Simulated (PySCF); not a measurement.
# BeF2 (SMILES [F][Be][F]): levels of theory compared

Aim: a comparison of 6 runs (M06-2X/STO-3G, PBE/STO-3G, PBE0/STO-3G, UPBE0/STO-3G, CCSDT(Q)/STO-3G, QCISD(T)/STO-3G) of BeF2. The job is set up through a Python script.

Program for the calculation: PySCF 2.14.0.

2 further runs of the same task are left out: 2 set aside as unsound or not needed.

## 1. Starting point

BeF2 has 3 atoms, charge 0, and is taken as a singlet. As SMILES, `[F][Be][F]`. The Be1–F2 distance was set to 2.054 Å, away from the relaxed value.

Bond lengths: Be1–F3 1.369 Å.

## 2. The energy at M06-2X/STO-3G (run 1)

Input file run.py:

```python
from pyscf import gto, dft

mol = gto.M(
    atom='''
Be     0.006066     0.013795    -1.293865
F     -0.028346    -0.036887     2.586582
F      0.045221     0.056862    -3.879615
''',
    spin=0,
    max_memory=1860,
    verbose=3,
    unit='bohr',
    basis='sto-3g',
)

mf = dft.RKS(mol, xc='m06-2x')
mf.conv_tol = 1e-10
mf.grids.level = 5
mf.kernel()
if not mf.converged:
    mf = mf.newton().run(mf.mo_coeff, mf.mo_occ)

energy = mf.e_tot
print(f'total energy: {energy:.8f} hartree')
```

Command:

```
OMP_NUM_THREADS=1 python run.py
```

The log of the run:

```text
converged SCF energy = -211.349734514401
total energy: -211.34973451 hartree
```

It took 2.7 s on 1 thread of Arm Neoverse V1, shared host; peak memory 0.18 GiB.

## 3. A single-point energy at PBE/STO-3G (run 2)

Input file job.py:

```python
from pyscf import gto, dft

system = gto.Mole()
system.atom = '''
Be     0.006066     0.013795    -1.293865
F     -0.028346    -0.036887     2.586582
F      0.045221     0.056862    -3.879615
'''
system.unit = 'bohr'
system.verbose = 3
system.max_memory = 1860
system.basis = 'sto-3g'
system.build()

myscf = dft.RKS(system)
myscf.xc = 'pbe'
myscf.grids.level = 5
myscf.conv_tol = 1e-10
myscf.kernel()
if not myscf.converged:
    myscf = myscf.newton().run(myscf.mo_coeff, myscf.mo_occ)

e_tot = myscf.e_tot
print('Final energy', e_tot)
```

Command:

```
OMP_NUM_THREADS=1 python job.py
```

The log of the run:

```text
converged SCF energy = -211.144677223676
Final energy -211.14467722367553
```

Run time: 2.3 s. Hardware: 1 thread of Arm Neoverse V1, shared host; peak memory 0.17 GiB.

## 4. The energy at PBE0/STO-3G (run 3)

Input file run.py:

```python
from pyscf import gto, dft

mol = gto.Mole()
mol.atom = 'Be 0.003210 0.007300 -0.684684; F -0.015000 -0.019520 1.368760; F 0.023930 0.030090 -2.053004'
mol.max_memory = 1860
mol.spin = 0
mol.basis = 'sto-3g'
mol.verbose = 3
mol.build()

mf = dft.RKS(mol, xc='pbe0')
mf.grids.level = 5
mf.conv_tol = 1e-10
mf.kernel()
if not mf.converged:
    mf = mf.newton().run(mf.mo_coeff, mf.mo_occ)

e_tot = mf.e_tot
print(f'total energy: {e_tot:.8f} hartree')
```

Command:

```
OMP_NUM_THREADS=1 python run.py
```

The log of the run:

```text
converged SCF energy = -211.163805302989
total energy: -211.16380530 hartree
```

It took 1.9 s on 1 thread of Arm Neoverse V1, shared host; peak memory 0.17 GiB.

Runs 4 to 5 aren't shown in full; the table further down has their settings and results.

## 5. The energy at QCISD(T)/STO-3G (run 6)

Input file geometry.xyz:

```xyz
3
BeF2
Be     0.003210     0.007300    -0.684684
F     -0.015000    -0.019520     1.368760
F      0.023930     0.030090    -2.053004
```

Input file job.py:

```python
from pyscf import gto, cc

mol = gto.M(
    atom='geometry.xyz',
    spin=0,
    basis='sto-3g',
    verbose=3,
    max_memory=1860,
)

hf = mol.RHF()
hf.conv_tol = 1e-10
hf.kernel()
if not hf.converged:
    hf = hf.newton().run(hf.mo_coeff, hf.mo_occ)

mycc = cc.QCISD(hf, frozen=2)
mycc.kernel()
e_t = mycc.qcisd_t()
e_tot = mycc.e_tot + e_t
print(f'total energy: {e_tot:.8f} hartree')
```

Command:

```
OMP_NUM_THREADS=1 python job.py
```

The log of the run:

```text
converged SCF energy = -210.49348583325
E(QCISD) = -210.6196380544303  E_corr = -0.1261522211803968
QCISD(T) correction = -0.00862570439371886
total energy: -210.62826376 hartree
```

Run time: 0.9 s. Hardware: 1 thread of Arm Neoverse V1, shared host; peak memory 0.12 GiB.

## 6. All runs side by side

| run | level | follow instability | integration grid | energy (Eh) | dipole moment (D) of the reference | HOMO energy (eV) | LUMO energy (eV) | wall time |
| --- | --- | --- | --- | --- | --- | --- | --- | --- |
| 1 | M06-2X/STO-3G | – | 5 | -211.349735 | 1.39 | -6.57 | 3.00 | 2.7 s |
| 2 | PBE/STO-3G | – | 5 | -211.144677 | 1.13 | -2.40 | 0.55 | 2.3 s |
| 3 | PBE0/STO-3G | – | 5 | -211.163805 | 1.31 | -4.44 | 1.67 | 1.9 s |
| 4 | UPBE0/STO-3G | yes | 5 | -211.163805 | 1.31 | -4.44 | 1.67 | 6 s |
| 5 | CCSDT(Q)/STO-3G | – | – | -210.627419 | 1.26 | -9.28 | 6.03 | 3.6 s |
| 6 | QCISD(T)/STO-3G | – | – | -210.628264 | 1.26 | -9.28 | 6.03 | 0.9 s |

## 7. Summary of results

| quantity | value |
| --- | --- |
| run 6: total energy | -210.62826 Eh |
| run 6: dipole moment (Hartree–Fock density) | 1.26 D |
| run 6: HOMO energy (Hartree–Fock orbitals) | -9.28 eV |
| run 6: LUMO energy (Hartree–Fock orbitals) | 6.03 eV |
| run 6: HOMO–LUMO gap (Hartree–Fock orbitals) | 15.32 eV |
| run 6: correlation energy (2 core orbitals frozen) | -134.8 mEh |
| run 6: (T) correction | -8.63 mEh |
| run 6: T1 diagnostic | 0.029 |

What this shows: Over runs 1, 2, 3, 4 the dipole moment (its size) runs from 1.13 D (PBE/STO-3G) to 1.39 D (M06-2X/STO-3G). Over runs 1, 2, 3, 4 the HOMO–LUMO gap runs from 2.95 eV (PBE/STO-3G) to 9.58 eV (M06-2X/STO-3G). Totals of different functionals can't be ranked against each other. In runs 1, 2, 3, 4, 5, 6 the basis is minimal, so the values are rough. All runs together took 17 s, the longest 6 s.
